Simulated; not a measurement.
# Al2CdS4: the cost of one run

Method: DFT PBEsol, scalar-relativistic, plane waves, PAW.

**1. The structure to begin with**

It takes space group I4/mmm (No. 139, tetragonal). The conventional cell has a = 4.332 Å, b = 4.332 Å, c = 14.129 Å, α = 90.00°, β = 90.00°, γ = 90.00°. Al (site symmetry 4mm) is surrounded by 9 S at 2.83 to 3.07 Å. Around Cd (site symmetry 4/mmm) lie 6 S at 2.17 Å. Around S (site symmetry mmm) lie 2 Cd at 2.17 Å and 4 Al at 2.99 Å. S (site symmetry 4mm) has 1 Cd at 2.17 Å and 5 Al at 2.83 to 3.07 Å in its first shell of neighbours.

Coordinates:

```xyz
7
Lattice="-2.1661 2.1661 7.0646 2.1661 -2.1661 7.0646 2.1661 2.1661 -7.0646" Properties=species:S:1:pos:R:3 pbc="T T T"
Al    0.0000    0.0000    4.9985
Al    0.0000    0.0000    9.1308
Cd    0.0000    0.0000    0.0000
S     0.0000    2.1661    0.0000
S     2.1661    0.0000    0.0000
S     0.0000    0.0000    2.1662
S     0.0000    0.0000   11.9631
```

(A quick probe on a coarse mesh, which set the mesh and smearing, is not shown.)

**3. Rough relaxation on the coarse mesh**

The input, input.yaml:

```yaml
crystal:
  lattice:
    - [-2.1661339938, 2.1661339938, 7.064630379]
    - [2.1661339938, -2.1661339938, 7.064630379]
    - [2.1661339938, 2.1661339938, -7.064630379]
  atoms:
    - { symbol: Al, position: [0.35377, 0.35377, 0.0] }
    - { symbol: Al, position: [0.64623, 0.64623, 0.0] }
    - { symbol: Cd, position: [0.0, 0.0, 0.0] }
    - { symbol: S, position: [0.5, 0.0, 0.5] }
    - { symbol: S, position: [0.0, 0.5, 0.5] }
    - { symbol: S, position: [0.15331, 0.15331, 0.0] }
    - { symbol: S, position: [0.84669, 0.84669, 0.0] }
basis:
  ecutwfc: 420
kpoints:
  mp_grid: { grid: [6, 6, 6] }
hamiltonian:
  xc: pbesol
scf:
  occupations: { method: gaussian, width: 0.1 }
  lower_state_search: "off"
output:
  forces: true
  stress: true
  eigenvalues: true
relax:
  adjacent_minimum: "off"
  f_tol: 0.04
  max_steps: 70
  cell: { stress_tol: 0.4 }
```

The run is started by

```console
$ dft run input.yaml --threads 1 --pin off --max-ram 2560MiB --backend cpu --events-out ev --progress --plain --runs-dir out
```

**Question.** How long does this run take on 1 thread of Intel Xeon Platinum 8375C at 2.90GHz (Ice Lake), shared host, and how much memory does it need?

About 67 s, with a peak of 0.53 GiB.
